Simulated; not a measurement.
# W2SeS3: what a guessed cell relaxes into, part 2 of 3

The task: take a trial cell of W2SeS3 to zero force and stress.

DFT PBE, scalar-relativistic, plane waves, PAW.

## Step 3: A loose first relaxation

Input file input.yaml:

```yaml
crystal:
  lattice:
    - [5.9500046, 0.0, 0.0]
    - [-2.9750023, 5.15285514, 0.0]
    - [0.0, 0.0, 4.69446168]
  atoms:
    - { symbol: W, position: [0.66666667, 0.33333333, 0.5] }
    - { symbol: W, position: [0.66666667, 0.33333333, 0.0] }
    - { symbol: Se, position: [0.33333333, 0.66666667, 0.5] }
    - { symbol: S, position: [0.20322401, 0.79677599, 0.0] }
    - { symbol: S, position: [0.20322401, 0.40644802, 0.0] }
    - { symbol: S, position: [0.59355198, 0.79677599, 0.0] }
basis:
  ecutwfc: 420
kpoints:
  mp_grid: { grid: [3, 3, 4] }
hamiltonian:
  xc: pbe
scf:
  occupations: { method: gaussian, width: 0.1 }
  lower_state_search: "off"
output:
  forces: true
  stress: true
  eigenvalues: true
relax:
  adjacent_minimum: "off"
  f_tol: 0.04
  max_steps: 70
  cell: { stress_tol: 0.4 }
```

On the command line:

```bash
$ dft run input.yaml --threads 1 --pin off --max-ram 2560MiB --backend cpu --events-out ev --progress --plain --runs-dir out
```

The log of the run:

```text
Warning: RAYON_NUM_THREADS=1 ignored (pool sized by the plan → 1); use --threads N
Engine: dft, aarch64-unknown-linux-gnu
Pseudopotentials: kind: paw
Pseudopotential: W, paw, valence charge 14, recommended cutoff 420 eV (normal), W.paw
Pseudopotential: Se, paw, valence charge 16, recommended cutoff 420 eV (normal), Se.paw
Pseudopotential: S, paw, valence charge 6, recommended cutoff 420 eV (normal), S.paw
Functional definition: PBE
  parameter kappa = 0.804
  parameter beta = 0.06672455060314922
  exchange = pbe_x(kappa = kappa, mu = beta*pi^2/3)
  correlation = pbe_c(beta = beta)
Crystal: 6 atoms, lattice volume = 143.930 Å³
Basis set: ecut = 420 eV, 2799 PW (Γ), exchange–correlation on 80×80×64 points (8 copies of the dense FFT grid, shifted against one another)
Bands: 38, of which v1, the nominal top of the filled ones, is band 31 counted from 1 (30 counted from 0)
Symmetry: 12 space group operations
Space group: P-6m2 (ITA 187), of the structure as read, at distance tolerance 5.2e-5 Å
k-points: 9 of 36 (time reversal used)
Non-local potential: W, projectors of the file, l = 0: 3, l = 1: 2, l = 2: 2, l = 3: 1
Non-local potential: Se, projectors of the file, l = 0: 2, l = 1: 2, l = 2: 3, l = 3: 1
Non-local potential: S, projectors of the file, l = 0: 2, l = 1: 2, l = 2: 2
PAW form: soft (Blöchl's): semilocal exchange-correlation on the pseudo side does not see the compensation charge
PAW one-centre angular grid: W, 590 points (default); XC on 64 Gauss nodes
PAW one-centre angular grid: Se, 590 points (default); XC on 64 Gauss nodes
PAW one-centre angular grid: S, 110 points (default); XC on 64 Gauss nodes
Initial density: superposition of atomic densities (neutral atoms: chi_scale 0, normalization atom), corrected by the library's trained network
Initial wavefunctions: pseudopotential atomic-orbital guess
Functional: x = pbe(κ = 0.804, μ = 0.2195149727645171), c = pbe(β = 0.06672455060314922)
SCF iter   1: F=—  HF=-28933.607600 eV  |F-HF|=—  |Δ(HF+E_count)|=         —  Δρ=1.80e-2  dr2=1.64e0  ethr=1.77e-3  ⟨swp⟩=6.0  Hψ=1354  notcnv=0
preconditioner: auto → LDOS  [insulator: Δε(μ)=0.227 eV  Ē_g=6.609 eV  σ=0.100 eV  W_gap=0.86  n_scr=26 (ndim 8)  ℏωp=18.6 eV  f_vac=0.085  D(μ)=2.05/eV (n_scr^D=8)  ε∞_Penn≈8.9  β→1.0]
SCF iter   2: F=—  HF=-28933.901751 eV  |F-HF|=—  |Δ(HF+E_count)|=   2.94e-1  Δρ=3.79e-2  dr2=8.14e0  ethr=1.77e-3  ⟨swp⟩=2.8  Hψ=604  notcnv=0  defer=9  recentre
SCF iter   3: F=—  HF=-28933.459892 eV  |F-HF|=—  |Δ(HF+E_count)|=   4.42e-1  Δρ=8.84e-3  dr2=3.52e-1  ethr=1.77e-3  ⟨swp⟩=2.2  Hψ=525  notcnv=0  defer=4
SCF iter   4: F=—  HF=-28933.417763 eV  |F-HF|=—  |Δ(HF+E_count)|=   4.21e-2  Δρ=1.74e-3  dr2=1.24e-2  ethr=5.68e-4  ⟨swp⟩=2.0  Hψ=436  notcnv=0  defer=7
SCF iter   5: F=—  HF=-28933.417784 eV  |F-HF|=—  |Δ(HF+E_count)|=   2.12e-5  Δρ=1.63e-3  dr2=1.21e-2  ethr=1.99e-5  ⟨swp⟩=2.0  Hψ=484  notcnv=0  defer=10
SCF iter   6: F=—  HF=-28933.416560 eV  |F-HF|=—  |Δ(HF+E_count)|=   1.22e-3  Δρ=3.59e-4  dr2=2.36e-4  ethr=1.95e-5  ⟨swp⟩=1.1  Hψ=337  notcnv=0  defer=10
SCF iter   7: F=—  HF=-28933.416588 eV  |F-HF|=—  |Δ(HF+E_count)|=   2.77e-5  Δρ=1.83e-4  dr2=1.05e-4  ethr=3.81e-7  ⟨swp⟩=2.0  Hψ=475  notcnv=0  defer=10
SCF iter   8: F=—  HF=-28933.416580 eV  |F-HF|=—  |Δ(HF+E_count)|=   7.83e-6  Δρ=8.38e-5  dr2=2.57e-5  ethr=1.69e-7  ⟨swp⟩=1.1  Hψ=333  notcnv=0  defer=10
SCF iter   9: F=—  HF=-28933.416636 eV  |F-HF|=—  |Δ(HF+E_count)|=   5.60e-5  Δρ=2.46e-5  dr2=2.05e-6  ethr=4.14e-8  ⟨swp⟩=1.1  Hψ=334  notcnv=0  defer=10
SCF iter  10: F=—  HF=-28933.416636 eV  |F-HF|=—  |Δ(HF+E_count)|=   1.09e-7  Δρ=8.09e-6  dr2=1.99e-7  ethr=3.30e-9  ⟨swp⟩=1.7  Hψ=338  notcnv=0  defer=10
SCF iter  11: F=-28933.416636 eV  HF=-28933.416636 eV  |F-HF|=2.69e-9  |Δ(HF+E_count)|=   2.32e-8  Δρ=1.02e-6  dr2=3.51e-9  ethr=1.61e-10  ⟨swp⟩=8.2  Hψ=1251  notcnv=0
SCF 1 converged in 11 iterations: F = -28933.416636 eV  dr2 = 3.51e-9
relax step   1: F+E_penalty+E_count = -28933.41663616 eV  Δ(F+E_penalty+E_count) = +0.000e0 eV  max|allowed force component| = 1.472e0 eV/Å  Δτ_max = 0.0000 Å  P = -2.645 GPa  Ω = 143.930 Å³  (11 SCF iters, dr2 threshold 1.00e-7 eV, accepted)
Crystal: 6 atoms, lattice volume = 132.120 Å³
Basis set: ecut = 420 eV, 2607 PW (Γ), exchange–correlation on 80×80×64 points (8 copies of the dense FFT grid, shifted against one another)
Initial density: handed on by an earlier stage of this run
Initial wavefunctions: those handed on with the density
iter 1 solved again at ethr=2.17e-4 eV; its pass at ethr=3.10e-3 eV (dr2=1.34e-1 eV) is discarded
SCF iter   1: F=—  HF=-28934.515411 eV  |F-HF|=—  |Δ(HF+E_count)|=         —  Δρ=8.34e-3  dr2=1.33e-1  ethr=2.17e-4  ⟨swp⟩=1.0  Hψ=1937  notcnv=0
preconditioner: auto → LDOS  [metal: Δε(μ)=0.014 eV  Ē_g=6.598 eV  σ=0.100 eV  W_gap=0.08  n_scr=26 (ndim 8)  ℏωp=19.4 eV  f_vac=0.066  D(μ)=10.90/eV (n_scr^D=136)  β→1.0]
SCF iter   2: F=—  HF=-28934.497227 eV  |F-HF|=—  |Δ(HF+E_count)|=   1.82e-2  Δρ=4.67e-3  dr2=1.29e-2  ethr=2.15e-4  ⟨swp⟩=2.4  Hψ=523  notcnv=0
SCF iter   3: F=—  HF=-28934.499881 eV  |F-HF|=—  |Δ(HF+E_count)|=   2.65e-3  Δρ=2.89e-3  dr2=1.06e-2  ethr=2.09e-5  ⟨swp⟩=2.0  Hψ=609  notcnv=0
SCF iter   4: F=—  HF=-28934.498293 eV  |F-HF|=—  |Δ(HF+E_count)|=   1.59e-3  Δρ=1.46e-3  dr2=2.13e-3  ethr=1.70e-5  ⟨swp⟩=1.0  Hψ=342  notcnv=0
SCF iter   5: F=—  HF=-28934.498244 eV  |F-HF|=—  |Δ(HF+E_count)|=   4.94e-5  Δρ=8.41e-4  dr2=5.72e-4  ethr=3.43e-6  ⟨swp⟩=1.0  Hψ=342  notcnv=0
SCF iter   6: F=—  HF=-28934.498355 eV  |F-HF|=—  |Δ(HF+E_count)|=   1.11e-4  Δρ=3.77e-4  dr2=1.09e-4  ethr=9.23e-7  ⟨swp⟩=2.4  Hψ=503  notcnv=0
SCF iter   7: F=—  HF=-28934.498365 eV  |F-HF|=—  |Δ(HF+E_count)|=   9.54e-6  Δρ=7.79e-5  dr2=3.91e-6  ethr=1.75e-7  ⟨swp⟩=2.4  Hψ=578  notcnv=0
SCF iter   8: F=—  HF=-28934.498368 eV  |F-HF|=—  |Δ(HF+E_count)|=   3.53e-6  Δρ=2.25e-5  dr2=6.18e-7  ethr=6.30e-9  ⟨swp⟩=2.2  Hψ=494  notcnv=0
SCF iter   9: F=-28934.498368 eV  HF=-28934.498369 eV  |F-HF|=9.51e-8  |Δ(HF+E_count)|=   1.90e-7  Δρ=9.89e-6  dr2=1.49e-7  ethr=9.68e-10  ⟨swp⟩=5.1  Hψ=1356  notcnv=0
SCF 2 converged in 9 iterations: F = -28934.498368 eV  dr2 = 1.49e-7
relax step   2: F+E_penalty+E_count = -28934.49836850 eV  Δ(F+E_penalty+E_count) = -1.082e0 eV  max|allowed force component| = 1.840e0 eV/Å  Δτ_max = 0.0906 Å  P = -1.741 GPa  Ω = 132.120 Å³  energy of the carried Pulay correction = +1.285e-3 eV  (9 SCF iters, dr2 threshold 6.00e-7 eV, accepted)
Crystal: 6 atoms, lattice volume = 121.255 Å³
Basis set: ecut = 420 eV, 2351 PW (Γ), exchange–correlation on 80×80×64 points (8 copies of the dense FFT grid, shifted against one another)
iter 1 solved again at ethr=3.20e-4 eV; its pass at ethr=3.10e-3 eV (dr2=1.98e-1 eV) is discarded
SCF iter   1: F=—  HF=-28935.742571 eV  |F-HF|=—  |Δ(HF+E_count)|=         —  Δρ=1.23e-2  dr2=1.98e-1  ethr=3.20e-4  ⟨swp⟩=1.1  Hψ=1985  notcnv=0
preconditioner: auto → LDOS  [metal: Δε(μ)=0.008 eV  Ē_g=6.794 eV  σ=0.100 eV  W_gap=0.04  n_scr=26 (ndim 8)  ℏωp=20.2 eV  f_vac=0.049  D(μ)=10.48/eV (n_scr^D=132)  β→1.0]
SCF iter   2: F=—  HF=-28935.709479 eV  |F-HF|=—  |Δ(HF+E_count)|=   3.31e-2  Δρ=5.24e-3  dr2=2.11e-2  ethr=3.19e-4  ⟨swp⟩=2.0  Hψ=474  notcnv=0
SCF iter   3: F=—  HF=-28935.710968 eV  |F-HF|=—  |Δ(HF+E_count)|=   1.49e-3  Δρ=2.59e-3  dr2=1.14e-2  ethr=3.40e-5  ⟨swp⟩=2.0  Hψ=623  notcnv=0
SCF iter   4: F=—  HF=-28935.709435 eV  |F-HF|=—  |Δ(HF+E_count)|=   1.53e-3  Δρ=1.07e-3  dr2=1.42e-3  ethr=1.84e-5  ⟨swp⟩=1.2  Hψ=337  notcnv=0
SCF iter   5: F=—  HF=-28935.709307 eV  |F-HF|=—  |Δ(HF+E_count)|=   1.28e-4  Δρ=3.73e-4  dr2=1.02e-4  ethr=2.29e-6  ⟨swp⟩=2.3  Hψ=583  notcnv=0
SCF iter   6: F=—  HF=-28935.709334 eV  |F-HF|=—  |Δ(HF+E_count)|=   2.71e-5  Δρ=1.54e-4  dr2=1.71e-5  ethr=1.64e-7  ⟨swp⟩=2.0  Hψ=555  notcnv=0
SCF iter   7: F=—  HF=-28935.709336 eV  |F-HF|=—  |Δ(HF+E_count)|=   1.51e-6  Δρ=4.17e-5  dr2=1.49e-6  ethr=2.75e-8  ⟨swp⟩=2.0  Hψ=574  notcnv=0
SCF iter   8: F=-28935.709336 eV  HF=-28935.709336 eV  |F-HF|=1.32e-7  |Δ(HF+E_count)|=   4.52e-7  Δρ=1.18e-5  dr2=2.20e-7  ethr=9.68e-10  ⟨swp⟩=7.8  Hψ=1500  notcnv=0
SCF 3 converged in 8 iterations: F = -28935.709336 eV  dr2 = 2.20e-7
relax step   3: F+E_penalty+E_count = -28935.70933619 eV  Δ(F+E_penalty+E_count) = -1.211e0 eV  max|allowed force component| = 2.180e0 eV/Å  Δτ_max = 0.1114 Å  P = +1.311 GPa  Ω = 121.255 Å³  energy of the carried Pulay correction = +2.568e-3 eV  (8 SCF iters, dr2 threshold 6.00e-7 eV, accepted)
[... 12 lines left out ...]
relax step   4: F+E_penalty+E_count = -28936.76024016 eV  Δ(F+E_penalty+E_count) = -1.051e0 eV  max|allowed force component| = 3.323e-1 eV/Å  Δτ_max = 0.1950 Å  P = -1.617 GPa  Ω = 120.207 Å³  energy of the carried Pulay correction = +2.698e-3 eV  (7 SCF iters, dr2 threshold 6.00e-7 eV, accepted)
[... 14 lines left out ...]
relax step   5: F+E_penalty+E_count = -28936.89220495 eV  Δ(F+E_penalty+E_count) = -1.320e-1 eV  max|allowed force component| = 5.105e-1 eV/Å  Δτ_max = 0.0534 Å  P = +5.365 GPa  Ω = 110.536 Å³  energy of the carried Pulay correction = +3.942e-3 eV  (9 SCF iters, dr2 threshold 6.00e-7 eV, accepted)
[... 13 lines left out ...]
relax step   6: F+E_penalty+E_count = -28937.01589243 eV  Δ(F+E_penalty+E_count) = -1.237e-1 eV  max|allowed force component| = 1.295e-1 eV/Å  Δτ_max = 0.0329 Å  P = +0.568 GPa  Ω = 115.939 Å³  energy of the carried Pulay correction = +3.236e-3 eV  (8 SCF iters, dr2 threshold 6.00e-7 eV, accepted)
[... 12 lines left out ...]
relax step   7: F+E_penalty+E_count = -28937.02877341 eV  Δ(F+E_penalty+E_count) = -1.288e-2 eV  max|allowed force component| = 6.849e-2 eV/Å  Δτ_max = 0.0112 Å  P = -0.074 GPa  Ω = 116.857 Å³  energy of the carried Pulay correction = +3.118e-3 eV  (7 SCF iters, dr2 threshold 6.00e-7 eV, accepted)
[... 9 lines left out ...]
relax step   8: F+E_penalty+E_count = -28937.02925841 eV  Δ(F+E_penalty+E_count) = -4.850e-4 eV  max|allowed force component| = 4.590e-3 eV/Å  Δτ_max = 0.0044 Å  P = +0.007 GPa  Ω = 116.733 Å³  energy of the carried Pulay correction = +3.134e-3 eV  (5 SCF iters, dr2 threshold 2.93e-7 eV, accepted)
Basis set: ecut = 420 eV, 2291 PW (Γ), exchange–correlation on 72×72×72 points (8 copies of the dense FFT grid, shifted against one another)
Initial wavefunctions: pseudopotential atomic-orbital guess (no wavefunctions were taken with the density)
iter 1 solved again at ethr=2.78e-6 eV; its pass at ethr=3.10e-3 eV (dr2=1.72e-3 eV) is discarded
SCF iter   1: F=—  HF=-28937.028645 eV  |F-HF|=—  |Δ(HF+E_count)|=         —  Δρ=4.80e-4  dr2=1.33e-5  ethr=2.78e-6  ⟨swp⟩=2.7  Hψ=2106  notcnv=0
eigensolver tolerance schedule: the retry pair's looser diagonalisation over-reported the residual by 128.25 of it (diagonalisation noise at 0.13 of the residual, at the tolerance the schedule requests for it); recorded, not acted on — ethr = c·dr2/N_el stays at c = 1.0e-1
preconditioner: auto → LDOS  [metal: Δε(μ)=0.081 eV  Ē_g=6.862 eV  σ=0.100 eV  W_gap=0.43  n_scr=22 (ndim 8)  ℏωp=20.6 eV  f_vac=0.040  D(μ)=9.92/eV (n_scr^D=120)  β→1.0]
SCF iter   2: F=—  HF=-28937.029659 eV  |F-HF|=—  |Δ(HF+E_count)|=   1.01e-3  Δρ=2.80e-5  dr2=6.68e-7  ethr=2.15e-8  ⟨swp⟩=2.0  Hψ=629  notcnv=0
SCF iter   3: F=—  HF=-28937.029657 eV  |F-HF|=—  |Δ(HF+E_count)|=   1.94e-6  Δρ=1.72e-5  dr2=6.21e-7  ethr=1.08e-9  ⟨swp⟩=2.0  Hψ=631  notcnv=0
SCF iter   4: F=—  HF=-28937.029657 eV  |F-HF|=—  |Δ(HF+E_count)|=   1.05e-7  Δρ=6.66e-6  dr2=9.26e-8  ethr=1.00e-9  ⟨swp⟩=2.0  Hψ=571  notcnv=0
SCF iter   5: F=—  HF=-28937.029657 eV  |F-HF|=—  |Δ(HF+E_count)|=   2.86e-8  Δρ=2.46e-6  dr2=1.18e-8  ethr=1.49e-10  ⟨swp⟩=2.0  Hψ=590  notcnv=0
SCF iter   6: F=-28937.029657 eV  HF=-28937.029657 eV  |F-HF|=2.02e-9  |Δ(HF+E_count)|=   1.92e-9  Δρ=1.11e-6  dr2=2.57e-9  ethr=6.19e-12  ⟨swp⟩=4.9  Hψ=1172  notcnv=0
SCF 9 converged in 6 iterations: F = -28937.029657 eV  dr2 = 2.57e-9
relax step   9: F+E_penalty+E_count = -28937.02965675 eV  Δ(F+E_penalty+E_count) = -3.983e-4 eV  max|allowed force component| = 4.498e-3 eV/Å  Δτ_max = 0.0000 Å  P = +0.034 GPa  Ω = 116.733 Å³  stress off target by 1.11e-1 GPa  SCF on the basis re-selected at this cell (its energy is not comparable with the rows above)  (6 SCF iters)
basis re-selected at this cell: Δ(F+E_penalty+E_count) = -3.983e-4 eV, ΔP = +0.027 GPa vs the last step (what re-selecting the basis moved, of the pressure what is left beyond the Pulay correction that the steps carried, after the strain that the cell walked since its last selection, with what the two solves' SCF thresholds leave and, on support functions, any second-order correction that the steps lacked; it is no measure of the basis error at this ecutwfc). The dense FFT grid was sized anew with the basis: this SCF ran on 36×36×36 points, the steps before it on 40×40×32, so part of this shift can come from that change (see relax.cell in the input reference). This SCF's stress stands 1.11e-1 GPa from its target on what of the cell is left free (relax.cell.stress_tol is 4.00e-1 GPa) and its largest allowed force component is 4.50e-3 eV/Å (relax.f_tol is 4.00e-2 eV/Å): within both
SCF converged after 6 iterations
Free energy (F): -28937.029657 eV
Harris-Foulkes:  -28937.029657 eV  (|F-HF|=2.02e-9)
Internal energy: -28936.980082 eV  (E = F + TS)
E sigma→0 (E₀):  -28937.004870 eV
Entropy (-TS):   -0.049574 eV (-8.262 meV/atom)
Fermi energy:    11.461888 eV
--- Per-component energies (eV) ---
  E_band       = -736.095079
  E_kinetic    = 1333.491832
  E_local      = -4948.206234  (includes V_loc(G=0)·N_el)
  E_nonlocal   = -501.294984
  E_hartree    = 2129.746629
  E_xc         = -923.614523
  E_vxc        = -830.819954  (∫ρ·V_xc dr)
  E_paw        = -20838.722114  (= ΣΔE_a)
  E_vpaw       = -48.757143  (= ΣTr[D̂ρ^β])
  E_aug_tail   = -0.000700  (compensation charges beyond the density's cutoff)
  E_ewald      = -5188.379989
  E_smearing   = -0.049574  (= −TS)
  E_closure    = -0.000000  (closes the sum)
  Σ components = -28937.029657   (vs F -28937.029657, Δ=0.00e0)
--- Forces (eV/Å), atoms counted from 1 ---
  atom   1  W      0.00000000    -0.00000000     0.00000000
  atom   2  W      0.00000000    -0.00000000     0.00000000
  atom   3  Se     0.00000000    -0.00000000     0.00000000
  atom   4  S     -0.00389579     0.00224924     0.00000000
  atom   5  S     -0.00000000    -0.00449847     0.00000000
  atom   6  S      0.00389579     0.00224924     0.00000000
  max |Σ_I F_I| component: 7.42e-17 eV/Å
--- Stress (GPa, compression-positive) ---
       -0.005370       0.000000       0.000000
        0.000000      -0.005370       0.000000
        0.000000       0.000000       0.111432
  P = ⅓ Tr σ = 0.0336 GPa (0.336 kbar)
--- Band table (eV; the first three rows and the last of 9) ---
  k-point 0: bands = ["-63.2305", "-62.8637", "-36.6695", "-36.6695", "-36.6471", "-36.6471", "-36.6415", "-27.7081", "-27.7081", "-27.4672", "-27.2038", "-27.2038", "-26.3779", "-5.3528", "-1.3767", "-0.7757", "-0.7757", "3.2457", "5.1196", "5.1196", "5.1265", "7.2591", "8.0893", "8.0893", "8.6917", "8.6917", "9.7801", "9.7801", "11.0431", "11.2619", "11.5095", "11.5095", "11.9654", "12.3367", "13.3323", "13.3323", "13.8363", "13.8363"]
  k-point 1: bands = ["-63.2286", "-62.8657", "-36.6695", "-36.6695", "-36.6471", "-36.6471", "-36.6415", "-27.7049", "-27.7049", "-27.3278", "-27.2074", "-27.2074", "-26.5342", "-5.2979", "-1.5566", "-0.7625", "-0.7625", "3.0846", "5.1175", "5.1175", "5.8242", "7.5543", "7.5543", "8.0456", "9.1566", "9.1566", "10.4254", "10.4254", "10.5886", "11.2154", "11.5306", "11.5306", "12.2504", "12.3392", "12.5626", "12.5626", "13.5623", "13.5623"]
  k-point 2: bands = ["-63.2266", "-62.8678", "-36.6695", "-36.6695", "-36.6471", "-36.6471", "-36.6415", "-27.7017", "-27.7017", "-27.2110", "-27.2110", "-27.0764", "-26.8024", "-5.2397", "-1.7325", "-0.7493", "-0.7493", "2.9908", "5.1179", "5.1179", "6.5269", "7.2141", "7.2141", "9.2650", "9.7793", "9.7793", "11.0404", "11.0653", "11.0653", "11.2590", "11.4289", "11.4289", "11.5543", "11.5543", "11.6379", "11.7352", "12.3418", "13.4921"]
  k-point 8: bands = ["-63.2266", "-62.8678", "-36.6695", "-36.6694", "-36.6471", "-36.6471", "-36.6415", "-27.7048", "-27.7047", "-27.2121", "-27.2117", "-27.0763", "-26.8023", "-3.5659", "-3.1977", "-1.5543", "-1.2560", "5.0336", "5.2881", "5.5458", "5.9412", "6.4004", "7.6226", "8.8692", "9.0117", "9.3856", "10.0154", "10.2626", "10.3835", "11.0473", "11.1778", "11.3473", "11.5942", "11.5963", "12.0885", "12.1321", "12.2687", "14.3780"]
--- Relaxed structure (8 steps of the walk, 8 accepted, 1 SCFs on fresh bases) ---
  F+E_penalty+E_count = -28937.02965675 eV   max|allowed force component| = 4.498e-3 eV/Å   (the final SCF, on the basis selected at the relaxed cell)
  cell:  # Å, volume = 116.7333 Å³
    - [5.023252480577273, -5.830997319459634e-34, 0.0]
    - [-2.5116262402886367, 4.350264257803116, 0.0]
    - [0.0, 0.0, 5.341881343036969]
  atoms:
    - { symbol: W, position: [0.6666666666666667, 0.33333333333333337, 0.5] }
    - { symbol: W, position: [0.6666666666666667, 0.33333333333333337, 0.0] }
    - { symbol: Se, position: [0.3333333333333334, 0.6666666666666667, 0.5] }
    - { symbol: S, position: [0.16337962706663023, 0.8366203729333694, 0.0] }
    - { symbol: S, position: [0.1633796270666303, 0.3267592541332606, 0.0] }
    - { symbol: S, position: [0.6732407458667393, 0.8366203729333694, 0.0] }
```

It took 52 s on 1 thread of Arm Neoverse V1, shared host; peak memory 0.38 GiB.

Relaxation path:

| step | E - E(step 1) (eV/cell) | largest force component (eV/Å) | pressure (GPa) | volume (Å³) |
| --- | --- | --- | --- | --- |
| 1 | 0.0000 | 1.4722 | -2.65 | 143.93 |
| 2 | -1.0817 | 1.8395 | -1.74 | 132.12 |
| 3 | -2.2927 | 2.1803 | 1.31 | 121.25 |
| 4 | -3.3436 | 0.3323 | -1.62 | 120.21 |
| 5 | -3.4756 | 0.5105 | 5.36 | 110.54 |
| 6 | -3.5993 | 0.1295 | 0.57 | 115.94 |
| 7 | -3.6121 | 0.0685 | -0.07 | 116.86 |
| 8 | -3.6126 | 0.0046 | 0.01 | 116.73 |
| 9 | -3.6130 | 0.0045 | 0.03 | 116.73 |

Step 1 is the start. Step 9 repeats the geometry before it on a plane-wave basis chosen anew for that cell, so its energy need not be comparable with the rows above.

|  | before | after | change |
| --- | --- | --- | --- |
| a (Å) | 5.950 | 5.023 | -15.6 % |
| b (Å) | 5.950 | 5.023 | -15.6 % |
| c (Å) | 4.694 | 5.342 | +13.8 % |
| volume (Å³/atom) | 23.99 | 19.46 | -18.9 % |
| shortest distance (Å) | 2.322 | 2.462 | +6.0 % |
| space group (0.01 Å) | P-6m2 | P-6m2 | same |

The run keeps the 12 symmetry operations of the start, so it could not have lowered the symmetry.

## Step 4: Coarse relaxation, continued

The end of the coarse run is made exact in the group found at a tolerance of 0.06 Å and reduced to its primitive cell.

Input file input.yaml:

```yaml
crystal:
  lattice:
    - [5.0232524806, 0.0, 0.0]
    - [-2.5116262403, 4.3502642578, 0.0]
    - [0.0, 0.0, 5.341881343]
  atoms:
    - { symbol: W, position: [0.6666666667, 0.3333333333, 0.5] }
    - { symbol: W, position: [0.6666666667, 0.3333333333, 0.0] }
    - { symbol: Se, position: [0.3333333333, 0.6666666667, 0.5] }
    - { symbol: S, position: [0.1633796271, 0.8366203729, 0.0] }
    - { symbol: S, position: [0.1633796271, 0.3267592541, 0.0] }
    - { symbol: S, position: [0.6732407459, 0.8366203729, 0.0] }
basis:
  ecutwfc: 420
kpoints:
  mp_grid: { grid: [6, 6, 4] }
hamiltonian:
  xc: pbe
scf:
  occupations: { method: gaussian, width: 0.1 }
  lower_state_search: "off"
output:
  forces: true
  stress: true
  eigenvalues: true
relax:
  adjacent_minimum: "off"
  f_tol: 0.04
  max_steps: 70
  cell: { stress_tol: 0.4 }
```

On the command line:

```bash
$ dft run input.yaml --threads 1 --pin off --max-ram 2560MiB --backend cpu --events-out ev --progress --plain --runs-dir out
```

The log of the run, cut to the lines that bear on the results:

```text
[...]
relax step   5: F+E_penalty+E_count = -28937.61437401 eV  Δ(F+E_penalty+E_count) = +1.491e-4 eV  max|allowed force component| = 4.637e-3 eV/Å  Δτ_max = 0.0000 Å  P = -0.041 GPa  Ω = 115.830 Å³  stress off target by 4.95e-2 GPa  SCF on the basis re-selected at this cell (its energy is not [...]
SCF converged after 5 iterations
Free energy (F): -28937.614374 eV
[...]
E sigma→0 (E₀):  -28937.595100 eV
[...]
    - [0.0, 0.0, 5.450809852908569]
  atoms:
    - { symbol: W, position: [0.6666666666666666, 0.3333333333333333, 0.5] }
    - { symbol: W, position: [0.6666666666666666, 0.3333333333333333, 0.0] }
    - { symbol: Se, position: [0.3333333333333334, 0.6666666666666667, 0.5] }
    - { symbol: S, position: [0.16470308493898367, 0.8352969150610163, 0.0] }
    - { symbol: S, position: [0.16470308493898364, 0.3294061698779672, 0.0] }
    - { symbol: S, position: [0.6705938301220329, 0.8352969150610163, 0.0] }
```

Run time: 47 s. Hardware: 1 thread of Arm Neoverse V1, shared host; peak memory 0.39 GiB.

(Part 2 of 3 ends here.)
